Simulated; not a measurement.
**TiSeS: a trial structure relaxed**

Aim: relax a trial structure of TiSeS and see where it ends.

Computed with an electronic-structure code (DFT PBE, scalar-relativistic, plane waves, PAW, unless a step's input says otherwise).

**1. The system as given**

It takes space group P6_3/mmc (No. 194, hexagonal). Conventional cell: a = 4.502 Å, b = 4.502 Å, c = 7.590 Å, α = 90.00°, β = 90.00°, γ = 120.00°. Ti (site symmetry -6m2) is surrounded by 3 S at 2.60 Å. Se (site symmetry -3m) has 2 S at 1.90 Å as nearest neighbours. S (site symmetry -6m2) has 2 Se at 1.90 Å and 3 Ti at 2.60 Å as nearest neighbours.

Structure file:

```cif
data_structure
_symmetry_space_group_name_H-M 'P6_3/mmc'
_symmetry_Int_Tables_number 194
_cell_length_a 4.5019
_cell_length_b 4.5019
_cell_length_c 7.5901
_cell_angle_alpha 90.000
_cell_angle_beta 90.000
_cell_angle_gamma 120.000
_cell_volume 133.22
loop_
_atom_site_label
_atom_site_type_symbol
_atom_site_symmetry_multiplicity
_atom_site_Wyckoff_symbol
_atom_site_fract_x
_atom_site_fract_y
_atom_site_fract_z
_atom_site_occupancy
Ti1 Ti 2 c 0.33333 0.66667 0.25000 1
Se1 Se 2 a 0.00000 0.00000 0.00000 1
S1 S 2 b 0.00000 0.00000 0.25000 1
```

The cell is invented: random cell by space group and Wyckoff sites (P6_3/mmc, No. 194). The dimensions are guesses.

**2. A first look at the guess**

input.yaml

```yaml
crystal:
  lattice:
    - [4.50194429, 0.0, 0.0]
    - [-2.25097215, 3.89879812, 0.0]
    - [0.0, 0.0, 7.5901413]
  atoms:
    - { symbol: Ti, position: [0.33333333, 0.66666667, 0.25], spin: 1.0 }
    - { symbol: Ti, position: [0.66666667, 0.33333333, 0.75], spin: 1.0 }
    - { symbol: Se, position: [0.0, 0.0, 0.0] }
    - { symbol: Se, position: [0.0, 0.0, 0.5] }
    - { symbol: S, position: [0.0, 0.0, 0.25] }
    - { symbol: S, position: [0.0, 0.0, 0.75] }
basis:
  ecutwfc: 420
kpoints:
  mp_grid: { grid: [6, 6, 2] }
hamiltonian:
  xc: pbe
scf:
  occupations: { method: gaussian, width: 0.1 }
  lower_state_search: "off"
output:
  forces: true
  stress: true
  eigenvalues: true
  populations: true
magnetization:
  spin_polarized: true
```

On the command line:

```
$ dft run input.yaml --threads 1 --pin off --max-ram 2560MiB --backend cpu --events-out ev --progress --plain --runs-dir out
```

Standard output, cut to the lines that bear on the results:

```text
Warning: RAYON_NUM_THREADS=1 ignored (pool sized by the plan → 1); use --threads N
[...]
Pseudopotentials: kind: paw
Pseudopotential: Ti, paw, valence charge 12, recommended cutoff 420 eV (normal), Ti.paw
Pseudopotential: Se, paw, valence charge 16, recommended cutoff 420 eV (normal), Se.paw
Pseudopotential: S, paw, valence charge 6, recommended cutoff 420 eV (normal), S.paw
Functional definition: PBE
[...]
Crystal: 6 atoms, lattice volume = 133.223 Å³
Basis set: ecut = 420 eV, 2623 PW (Γ), exchange–correlation on 64×64×108 points (8 copies of the dense FFT grid, shifted against one another)
Bands: 42, of which v1, the nominal top of the filled ones, is band 34 counted from 1 (33 counted from 0)
Symmetry: 24 space group operations
[...]
  atom   3  Se     0.00000000    -0.00000000     0.00000000
  atom   4  Se    -0.00000000    -0.00000000    -0.00000000
  atom   5  S     -0.00000000    -0.00000000     0.00000000
  atom   6  S      0.00000000     0.00000000     0.00000000
[...]
--- Stress (GPa, compression-positive) ---
       -8.157226       0.000000       0.000000
        0.000000      -8.157226       0.000000
        0.000000       0.000000     102.818842
  P = ⅓ Tr σ = 28.8348 GPa (288.348 kbar)
--- Band table (eV; the first three rows and the last of 28) ---
[...]
--- Löwdin populations: 6 sites ---
  site symbol       q [e]    m [muB]
     0     Ti     11.5841     1.9863
     1     Ti     11.5841     1.9863
     2     Se     15.9536    -0.0012
     3     Se     15.9536    -0.0012
     4      S      5.9169    -0.0443
     5      S      5.9169    -0.0443
  spilling = 0.016044 (of n_electrons = 68.000000)
```

Run time: 21 s. Hardware: 1 thread of Intel Xeon at 2.70GHz, shared host; peak memory 0.5 GiB.

Site by site:

```
atom  moment in the atom's sphere (μB)  Löwdin electrons
 Ti1                              1.40             11.58
 Ti2                              1.40             11.58
 Se3                              0.01             15.95
 Se4                              0.01             15.95
  S5                             -0.01              5.92
  S6                             -0.01              5.92
```

The Löwdin counts miss 1.09 of the 68 electrons, which the atomic orbitals do not span, so they are no charges.

From the probe: pressure 28.8 GPa, largest force 0.00 eV/Å, gap on this mesh none (metal). A guess like this is first relaxed loosely on the coarse mesh.

**3. Rough relaxation on the coarse mesh**

Edit input.yaml of step 2 so:

```diff
@@ -28 +28,6 @@
   spin_polarized: true
+relax:
+  adjacent_minimum: "off"
+  f_tol: 0.04
+  max_steps: 70
+  cell: { stress_tol: 0.4 }
```

On the command line:

```
$ dft run input.yaml --threads 1 --pin off --max-ram 2560MiB --backend cpu --events-out ev --progress --plain --runs-dir out
```

Standard output:

```text
Warning: RAYON_NUM_THREADS=1 ignored (pool sized by the plan → 1); use --threads N
Engine: dft, x86_64-unknown-linux-gnu
[... 5 set-up lines as earlier in the session ...]
  parameter kappa = 0.804
  parameter beta = 0.06672455060314922
  exchange = pbe_x(kappa = kappa, mu = beta*pi^2/3)
  correlation = pbe_c(beta = beta)
Crystal: 6 atoms, lattice volume = 133.223 Å³
Basis set: ecut = 420 eV, 2623 PW (Γ), exchange–correlation on 64×64×108 points (8 copies of the dense FFT grid, shifted against one another)
Bands: 42, of which v1, the nominal top of the filled ones, is band 34 counted from 1 (33 counted from 0)
[... 1 set-up line as earlier in the session ...]
Space group: P63/mmc (ITA 194), of the structure as read, at distance tolerance 5.1e-5 Å
Magnetic group: BNS 194.263 (UNI 1493), of the structure as read, at distance tolerance 5.1e-5 Å
k-points: 14 of 72
Non-local potential: Ti, projectors of the file, l = 0: 3, l = 1: 2, l = 2: 3, l = 3: 1
Non-local potential: Se, projectors of the file, l = 0: 2, l = 1: 2, l = 2: 3, l = 3: 1
Non-local potential: S, projectors of the file, l = 0: 2, l = 1: 2, l = 2: 2
PAW form: soft (Blöchl's): semilocal exchange-correlation on the pseudo side does not see the compensation charge
PAW one-centre angular grid: Ti, 590 points (default); XC on 64 Gauss nodes
PAW one-centre angular grid: Se, 590 points (default); XC on 64 Gauss nodes
PAW one-centre angular grid: S, 110 points (default); XC on 64 Gauss nodes
Initial density: superposition of atomic densities (chi_scale 0.1, normalization cell, long waves kept (reshape's long-wave potential 0.00 eV rms))
Starting moments: Σ|m| = 2 μB on 2 of 6 sites
Initial wavefunctions: pseudopotential atomic-orbital guess
Functional: x = pbe(κ = 0.804, μ = 0.2195149727645171), c = pbe(β = 0.06672455060314922)
SCF iter   1: F=—  HF=-17734.036639 eV  |F-HF|=—  |Δ(HF+E_count)|=         —  Δρ=8.41e-2 (↑8.41e-2 ↓3.37e-2)  dr2=3.32e1  dr2_m=1.07e0  M=4.212 μB ∫|m|=4.355 μB  β_m=1.00  ethr=3.10e-3  ⟨swp⟩=5.8  Hψ=4714  notcnv=0
preconditioner: auto → Kerker (q_TF=auto, 2.439 Å⁻¹)  [metal: Δε(μ)=0.010 eV  Ē_g=6.879 eV  σ=0.100 eV  W_gap=0.06  n_scr=34 (ndim 8)  ℏωp=17.9 eV  f_vac=0.011  D(μ)=11.24/eV (n_scr^D=134)]
spin=Collinear: Kerker preconditioning applied to the charge; magnetization (m = ρ↑ − ρ↓) channel mixes plain (no charge-response kernel on spin).
SCF iter   2: F=—  HF=-17730.525802 eV  |F-HF|=—  |Δ(HF+E_count)|=    3.51e0  Δρ=2.25e-2 (↑2.25e-2 ↓1.66e-2)  dr2=1.49e0  dr2_m=1.77e-1  M=3.751 μB ∫|m|=3.829 μB  β_m=0.30  ethr=3.10e-3  ⟨swp⟩=3.3  Hψ=2750  notcnv=0  defer=32
SCF iter   3: F=—  HF=-17730.339769 eV  |F-HF|=—  |Δ(HF+E_count)|=   1.86e-1  Δρ=1.53e-2 (↑1.53e-2 ↓1.19e-2)  dr2=7.51e-1  dr2_m=7.93e-2  M=3.813 μB ∫|m|=3.894 μB  β_m=1.00  ethr=2.19e-3  ⟨swp⟩=2.1  Hψ=1502  notcnv=0  defer=35
SCF iter   4: F=—  HF=-17730.187331 eV  |F-HF|=—  |Δ(HF+E_count)|=   1.52e-1  Δρ=3.81e-3 (↑3.81e-3 ↓3.21e-3)  dr2=4.55e-2  dr2_m=2.65e-3  M=3.806 μB ∫|m|=3.941 μB  β_m=0.30  ethr=1.10e-3  ⟨swp⟩=3.1  Hψ=2136  notcnv=0  defer=35
SCF iter   5: F=—  HF=-17730.188812 eV  |F-HF|=—  |Δ(HF+E_count)|=   1.48e-3  Δρ=2.41e-3 (↑2.41e-3 ↓1.74e-3)  dr2=1.26e-2  dr2_m=1.76e-3  M=3.929 μB ∫|m|=4.048 μB  β_m=1.00  ethr=6.69e-5  ⟨swp⟩=1.9  Hψ=1400  notcnv=0  defer=34
SCF iter   6: F=—  HF=-17730.193664 eV  |F-HF|=—  |Δ(HF+E_count)|=   4.85e-3  Δρ=8.65e-4 (↑8.65e-4 ↓7.32e-4)  dr2=2.20e-3  dr2_m=3.55e-4  M=3.990 μB ∫|m|=4.118 μB  β_m=1.00  ethr=1.85e-5  ⟨swp⟩=2.1  Hψ=2114  notcnv=0  defer=34
SCF iter   7: F=—  HF=-17730.197232 eV  |F-HF|=—  |Δ(HF+E_count)|=   3.57e-3  Δρ=1.28e-3 (↑1.28e-3 ↓7.06e-4)  dr2=2.76e-3  dr2_m=7.64e-4  M=4.068 μB ∫|m|=4.191 μB  β_m=1.00  ethr=3.23e-6  ⟨swp⟩=2.2  Hψ=1564  notcnv=0  defer=34
SCF iter   8: F=—  HF=-17730.198913 eV  |F-HF|=—  |Δ(HF+E_count)|=   1.68e-3  Δρ=1.53e-3 (↑1.53e-3 ↓6.44e-4)  dr2=7.70e-3  dr2_m=4.32e-4  M=4.045 μB ∫|m|=4.175 μB  β_m=0.30  ethr=3.23e-6  ⟨swp⟩=2.0  Hψ=2096  notcnv=0  defer=34
SCF iter   9: F=—  HF=-17730.199392 eV  |F-HF|=—  |Δ(HF+E_count)|=   4.79e-4  Δρ=4.85e-4 (↑4.85e-4 ↓3.28e-4)  dr2=1.58e-4  dr2_m=1.80e-4  M=4.098 μB ∫|m|=4.219 μB  β_m=1.00  ethr=3.23e-6  ⟨swp⟩=2.0  Hψ=2090  notcnv=0  defer=34
SCF iter  10: F=—  HF=-17730.200112 eV  |F-HF|=—  |Δ(HF+E_count)|=   7.20e-4  Δρ=2.60e-4 (↑2.60e-4 ↓1.61e-4)  dr2=5.02e-5  dr2_m=4.31e-5  M=4.118 μB ∫|m|=4.238 μB  β_m=1.00  ethr=2.32e-7  ⟨swp⟩=2.0  Hψ=2070  notcnv=0  defer=34
SCF iter  11: F=—  HF=-17730.200542 eV  |F-HF|=—  |Δ(HF+E_count)|=   4.30e-4  Δρ=2.06e-4 (↑2.06e-4 ↓1.07e-4)  dr2=3.72e-5  dr2_m=2.11e-5  M=4.131 μB ∫|m|=4.249 μB  β_m=0.30  ethr=7.38e-8  ⟨swp⟩=2.2  Hψ=2153  notcnv=0  defer=36
Mixer restart at iter 11: flushing history
spin-set hold released at iteration 11 (site moments contracting): the magnetisation degrees of freedom join the quasi-Newton model from the next iteration; the mixer history was flushed
SCF iter  12: F=—  HF=-17730.200824 eV  |F-HF|=—  |Δ(HF+E_count)|=   2.83e-4  Δρ=1.97e-4 (↑1.97e-4 ↓1.08e-4)  dr2=2.23e-5  dr2_m=2.12e-5  M=4.135 μB ∫|m|=4.252 μB  β_m=0.65  ethr=5.48e-8  ⟨swp⟩=2.0  Hψ=2048  notcnv=0  defer=36
SCF iter  13: F=—  HF=-17730.201188 eV  |F-HF|=—  |Δ(HF+E_count)|=   3.64e-4  Δρ=2.37e-4 (↑2.37e-4 ↓8.47e-5)  dr2=6.57e-5  dr2_m=2.68e-5  M=4.152 μB ∫|m|=4.267 μB  β_m=0.79  ethr=3.27e-8  ⟨swp⟩=2.1  Hψ=2138  notcnv=0  defer=36
SCF iter  14: F=—  HF=-17730.201254 eV  |F-HF|=—  |Δ(HF+E_count)|=   6.61e-5  Δρ=1.16e-4 (↑1.16e-4 ↓5.28e-5)  dr2=4.64e-5  dr2_m=2.11e-6  M=4.150 μB ∫|m|=4.266 μB  β_m=0.72  ethr=3.27e-8  ⟨swp⟩=2.0  Hψ=2134  notcnv=0  defer=36
SCF iter  15: F=—  HF=-17730.201255 eV  |F-HF|=—  |Δ(HF+E_count)|=   1.07e-6  Δρ=3.99e-5 (↑3.99e-5 ↓2.45e-5)  dr2=2.03e-6  dr2_m=7.99e-7  M=4.154 μB ∫|m|=4.270 μB  β_m=0.73  ethr=3.27e-8  ⟨swp⟩=3.0  Hψ=2161  notcnv=0  defer=36
SCF iter  16: F=—  HF=-17730.201258 eV  |F-HF|=—  |Δ(HF+E_count)|=   2.14e-6  Δρ=1.57e-5 (↑1.57e-5 ↓1.18e-5)  dr2=6.88e-7  dr2_m=1.01e-7  M=4.156 μB ∫|m|=4.271 μB  β_m=0.87  ethr=2.98e-9  ⟨swp⟩=2.0  Hψ=2064  notcnv=0  defer=36
iter 17 did not close the SCF: its close was put off for a magnetic moment that had not settled (scf_convergence_deferred on its scf_iter line)
SCF iter  17: F=-17730.201258 eV  HF=-17730.201258 eV  |F-HF|=7.31e-9  |Δ(HF+E_count)|=   6.34e-7  Δρ=4.15e-6 (↑4.15e-6 ↓2.44e-6)  dr2=5.11e-8  dr2_m=8.42e-9  M=4.158 μB ∫|m|=4.273 μB  β_m=0.93  ethr=1.47e-10  ⟨swp⟩=6.4  Hψ=5497  notcnv=0
SCF iter  18: F=-17730.201258 eV  HF=-17730.201258 eV  |F-HF|=1.92e-9  |Δ(HF+E_count)|=   3.29e-8  Δρ=1.15e-6 (↑1.15e-6 ↓5.98e-7)  dr2=5.50e-9  dr2_m=2.37e-10  M=4.158 μB ∫|m|=4.273 μB  ethr=7.51e-11  ⟨swp⟩=2.1  Hψ=3821  notcnv=0
SCF 1 converged in 18 iterations: F = -17730.201258 eV  dr2 = 5.50e-9
relax step   1: F+E_penalty+E_count = -17730.20125825 eV  Δ(F+E_penalty+E_count) = +0.000e0 eV  max|allowed force component| = 1.419e-16 eV/Å  Δτ_max = 0.0000 Å  P = +28.835 GPa  Ω = 133.223 Å³  (18 SCF iters, dr2 threshold 1.00e-7 eV, accepted)
[... from here on, the SCF cycles and remarks between the steps are left out ...]
relax step   2: F+E_penalty+E_count = -17733.79881920 eV  Δ(F+E_penalty+E_count) = -3.598e0 eV  max|allowed force component| = 6.708e-17 eV/Å  Δτ_max = 0.0000 Å  P = +18.749 GPa  Ω = 138.350 Å³  energy of the carried Pulay correction = -6.117e-4 eV  (11 SCF iters, dr2 threshold 6.00e-7 eV, accepted)
relax step   3: F+E_penalty+E_count = -17736.78527248 eV  Δ(F+E_penalty+E_count) = -2.986e0 eV  max|allowed force component| = 7.401e-17 eV/Å  Δτ_max = 0.0000 Å  P = +13.564 GPa  Ω = 141.414 Å³  energy of the carried Pulay correction = -9.704e-4 eV  (10 SCF iters, dr2 threshold 6.00e-7 eV, accepted)
relax step   4: F+E_penalty+E_count = -17739.25174780 eV  Δ(F+E_penalty+E_count) = -2.466e0 eV  max|allowed force component| = 9.830e-17 eV/Å  Δτ_max = 0.0000 Å  P = +8.287 GPa  Ω = 143.341 Å³  energy of the carried Pulay correction = -1.195e-3 eV  (9 SCF iters, dr2 threshold 6.00e-7 eV, accepted)
relax step   5: F+E_penalty+E_count = -17741.13922734 eV  Δ(F+E_penalty+E_count) = -1.887e0 eV  max|allowed force component| = 8.760e-17 eV/Å  Δτ_max = 0.0000 Å  P = +4.270 GPa  Ω = 142.832 Å³  energy of the carried Pulay correction = -1.148e-3 eV  (9 SCF iters, dr2 threshold 6.00e-7 eV, accepted)
relax step   6: F+E_penalty+E_count = -17742.33692565 eV  Δ(F+E_penalty+E_count) = -1.198e0 eV  max|allowed force component| = 4.896e-17 eV/Å  Δτ_max = 0.0000 Å  P = +2.054 GPa  Ω = 139.207 Å³  energy of the carried Pulay correction = -7.465e-4 eV  (12 SCF iters, dr2 threshold 6.00e-7 eV, accepted)
relax step   7: F+E_penalty+E_count = -17742.68367728 eV  Δ(F+E_penalty+E_count) = -3.468e-1 eV  max|allowed force component| = 9.252e-17 eV/Å  Δτ_max = 0.0000 Å  P = +3.618 GPa  Ω = 132.545 Å³  energy of the carried Pulay correction = +2.882e-5 eV  (11 SCF iters, dr2 threshold 6.00e-7 eV, accepted)
relax step   8: F+E_penalty+E_count = -17742.74687851 eV  Δ(F+E_penalty+E_count) = -6.320e-2 eV  max|allowed force component| = 3.701e-17 eV/Å  Δτ_max = 0.0000 Å  P = +0.681 GPa  Ω = 137.420 Å³  energy of the carried Pulay correction = -5.504e-4 eV  (11 SCF iters, dr2 threshold 6.00e-7 eV, accepted)
relax step   9: F+E_penalty+E_count = -17742.74886222 eV  Δ(F+E_penalty+E_count) = -1.984e-3 eV  max|allowed force component| = 3.701e-17 eV/Å  Δτ_max = 0.0000 Å  P = -0.258 GPa  Ω = 139.096 Å³  energy of the carried Pulay correction = -7.453e-4 eV  (9 SCF iters, dr2 threshold 6.00e-7 eV, accepted)
relax step  10: F+E_penalty+E_count = -17742.74931266 eV  Δ(F+E_penalty+E_count) = -4.504e-4 eV  max|allowed force component| = 7.401e-17 eV/Å  Δτ_max = 0.0000 Å  P = -0.003 GPa  Ω = 138.641 Å³  energy of the carried Pulay correction = -6.926e-4 eV  (7 SCF iters, dr2 threshold 4.25e-7 eV, accepted)
relax step  11: F+E_penalty+E_count = -17742.93783879 eV  Δ(F+E_penalty+E_count) = -1.885e-1 eV  max|allowed force component| = 7.479e-17 eV/Å  Δτ_max = 0.0000 Å  P = +1.652 GPa  Ω = 138.641 Å³  stress off target by 4.32e0 GPa  SCF on the basis re-selected at this cell (its energy is not comparable with the rows above)  (9 SCF iters)
relax step  12: F+E_penalty+E_count = -17742.97183362 eV  Δ(F+E_penalty+E_count) = -3.399e-2 eV  max|allowed force component| = 5.628e-17 eV/Å  Δτ_max = 0.0000 Å  P = +0.423 GPa  Ω = 141.210 Å³  energy of the carried Pulay correction = -2.090e-4 eV  (10 SCF iters, dr2 threshold 6.00e-7 eV, accepted)
relax step  13: F+E_penalty+E_count = -17742.97428273 eV  Δ(F+E_penalty+E_count) = -2.449e-3 eV  max|allowed force component| = 1.110e-16 eV/Å  Δτ_max = 0.0000 Å  P = -0.038 GPa  Ω = 142.271 Å³  energy of the carried Pulay correction = -3.097e-4 eV  (8 SCF iters, dr2 threshold 6.00e-7 eV, accepted)
relax step  14: F+E_penalty+E_count = -17742.97453034 eV  Δ(F+E_penalty+E_count) = -2.476e-4 eV  max|allowed force component| = 1.280e-16 eV/Å  Δτ_max = 0.0000 Å  P = -0.043 GPa  Ω = 142.271 Å³  stress off target by 8.68e-2 GPa  SCF on the basis re-selected at this cell (its energy is not comparable with the rows above)  (6 SCF iters)
basis re-selected at this cell: Δ(F+E_penalty+E_count) = -2.476e-4 eV, ΔP = -0.006 GPa vs the last step (what re-selecting the basis moved, of the pressure what is left beyond the Pulay correction that the steps carried, after the strain that the cell walked since its last selection, with what the two solves' SCF thresholds leave and, on support functions, any second-order correction that the steps lacked; it is no measure of the basis error at this ecutwfc). This SCF's stress stands 8.68e-2 GPa from its target on what of the cell is left free (relax.cell.stress_tol is 4.00e-1 GPa) and its largest allowed force component is 1.28e-16 eV/Å (relax.f_tol is 4.00e-2 eV/Å): within both
SCF converged after 6 iterations
Magnetization: 1.8380 μB (34.9190 up, 33.0810 down)
Absolute magnetization: 2.3347 μB (∫|ρ↑−ρ↓|, with the PAW one-centre terms)
Spin contamination: 0.0635 ħ² per cell (⟨S²⟩ above its minimum at these occupations)
Per-site moments (μB) at R_I (Å): [(0.7008905701486111, 0.9617483071424884), (0.7008905701486109, 0.9617483071424884), (-0.06657044230129207, 1.0388489344106433), (-0.06657044230129205, 1.038848934410644), (-0.01675069288852695, 0.9617483071424884), (-0.016750692888526774, 0.9617483071424884)]
Free energy (F): -17742.974530 eV
Harris-Foulkes:  -17742.974530 eV  (|F-HF|=1.36e-9)
Internal energy: -17742.953041 eV  (E = F + TS)
E sigma→0 (E₀):  -17742.963786 eV
Entropy (-TS):   -0.021489 eV (-3.582 meV/atom)
Fermi energy:    7.888303 eV
--- Per-component energies (eV) ---
  E_band       = -1245.342822
  E_kinetic    = 995.484116
  E_local      = -7690.013380  (includes V_loc(G=0)·N_el)
  E_nonlocal   = -1111.445094
  E_hartree    = 3546.225679
  E_xc         = -595.844447
  E_vxc        = -612.760734  (∫ρ·V_xc dr)
  E_paw        = -7121.683918  (= ΣΔE_a)
  E_vpaw       = 80.938128  (= ΣTr[D̂ρ^β])
  E_aug_tail   = -0.000950  (compensation charges beyond the density's cutoff)
  E_ewald      = -5765.675048
  E_smearing   = -0.021489  (= −TS)
  E_closure    = 0.000000  (closes the sum)
  Σ components = -17742.974530   (vs F -17742.974530, Δ=0.00e0)
--- Forces (eV/Å), atoms counted from 1 ---
  atom   1  Ti    -0.00000000     0.00000000     0.00000000
  atom   2  Ti     0.00000000    -0.00000000     0.00000000
  atom   3  Se    -0.00000000    -0.00000000     0.00000000
  atom   4  Se    -0.00000000     0.00000000     0.00000000
  atom   5  S     -0.00000000     0.00000000     0.00000000
  atom   6  S      0.00000000    -0.00000000     0.00000000
  max |Σ_I F_I| component: 9.25e-18 eV/Å
--- Stress (GPa, compression-positive) ---
       -0.021325       0.000000       0.000000
       -0.000000      -0.021325       0.000000
        0.000000       0.000000      -0.086843
  P = ⅓ Tr σ = -0.0432 GPa (-0.432 kbar)
--- Band table (eV; the first three rows and the last of 28) ---
  k-point 0 ↑: bands = ["-50.0310", "-50.0310", "-40.0605", "-40.0605", "-39.9898", "-39.9898", "-39.9898", "-39.9898", "-39.7865", "-39.7865", "-39.7865", "-39.7865", "-26.4863", "-26.4860", "-26.2624", "-26.2624", "-26.2624", "-26.2624", "-7.5962", "-6.9185", "-5.4042", "-3.6183", "0.7465", "2.6109", "2.6109", "2.7673", "2.7673", "5.2010", "5.5743", "6.6175", "6.6175", "7.5794", "7.5794", "7.8110", "7.8110", "8.0766", "8.4226", "8.4226", "9.2894", "9.4277", "10.1145", "10.9457"]
[... 3 lines left out ...]
--- Relaxed structure (12 steps of the walk, 12 accepted, 2 SCFs on fresh bases) ---
  F+E_penalty+E_count = -17742.97453034 eV   max|allowed force component| = 1.280e-16 eV/Å   (the final SCF, on the basis selected at the relaxed cell)
  cell:  # Å, volume = 142.2706 Å³
    - [4.038295592882783, 2.5894489053979044e-9, 0.0]
    - [-2.01914779868392, 3.4972665701325063, 0.0]
    - [0.0, 0.0, 10.073686636709274]
  atoms:
    - { symbol: Ti, position: [0.3333333333333333, 0.6666666666666666, 0.25] }
    - { symbol: Ti, position: [0.6666666666666666, 0.3333333333333333, 0.7500000000000001] }
    - { symbol: Se, position: [-1.3190620139619963e-34, -4.991260514827583e-35, 3.964702920754658e-37] }
    - { symbol: Se, position: [-8.348319525842355e-35, 7.718444172009878e-36, 0.5] }
    - { symbol: S, position: [7.027941362836032e-35, -9.748394911699428e-34, 0.25] }
    - { symbol: S, position: [-2.0685592248731186e-34, 9.949074459575797e-34, 0.7500000000000001] }
--- Löwdin populations: 6 sites ---
  site symbol       q [e]    m [muB]
     0     Ti     11.2860     1.0386
     1     Ti     11.2860     1.0386
     2     Se     16.3569    -0.1117
     3     Se     16.3569    -0.1117
     4      S      6.1407    -0.0492
     5      S      6.1407    -0.0492
  spilling = 0.006363 (of n_electrons = 68.000000)
```

Wall time 3.1 min (1 thread of Intel Xeon at 2.70GHz, shared host); peak memory 0.54 GiB.

Relaxation path:

| step | energy from step 1 (eV/cell) | largest force component (eV/Å) | pressure (GPa) | volume (Å³) |
| --- | --- | --- | --- | --- |
| 1 | 0.0000 | 0.0000 | 28.83 | 133.22 |
| 2 | -3.5976 | 0.0000 | 18.75 | 138.35 |
| 3 | -6.5840 | 0.0000 | 13.56 | 141.41 |
| 4 | -9.0505 | 0.0000 | 8.29 | 143.34 |
| 5 | -10.9380 | 0.0000 | 4.27 | 142.83 |
| 6 | -12.1357 | 0.0000 | 2.05 | 139.21 |
| 7 | -12.4824 | 0.0000 | 3.62 | 132.54 |
| 8 | -12.5456 | 0.0000 | 0.68 | 137.42 |
| 9 | -12.5476 | 0.0000 | -0.26 | 139.10 |
| 10 | -12.5481 | 0.0000 | 0.00 | 138.64 |
| 11 | -12.7366 | 0.0000 | 1.65 | 138.64 |
| 12 | -12.7706 | 0.0000 | 0.42 | 141.21 |
| 13 | -12.7730 | 0.0000 | -0.04 | 142.27 |
| 14 | -12.7733 | 0.0000 | -0.04 | 142.27 |

Step 1 is the start. Steps 11, 14 each repeat the geometry before them on a plane-wave basis chosen anew, so the energy can jump there without any move.

|  | before | after | change |
| --- | --- | --- | --- |
| a (Å) | 4.502 | 4.038 | -10.3 % |
| b (Å) | 4.502 | 4.038 | -10.3 % |
| c (Å) | 7.590 | 10.074 | +32.7 % |
| volume (Å³/atom) | 22.20 | 23.71 | +6.8 % |
| shortest distance (Å) | 1.898 | 2.332 | +22.9 % |
| space group (0.01 Å) | P6_3/mmc | P6_3/mmc | same |

Forces and stress were held to the start's 24 operations: a distortion of lower symmetry was not tested.

Site by site:

```
atom  moment in the atom's sphere (μB)  Löwdin electrons
 Ti1                              0.70             11.29
 Ti2                              0.70             11.29
 Se3                             -0.07             16.36
 Se4                             -0.07             16.36
  S5                             -0.02              6.14
  S6                             -0.02              6.14
```

The Löwdin counts miss 0.43 of the 68 electrons, which the atomic orbitals do not span, so they are no charges.

(Continued in part 2 of 3.)
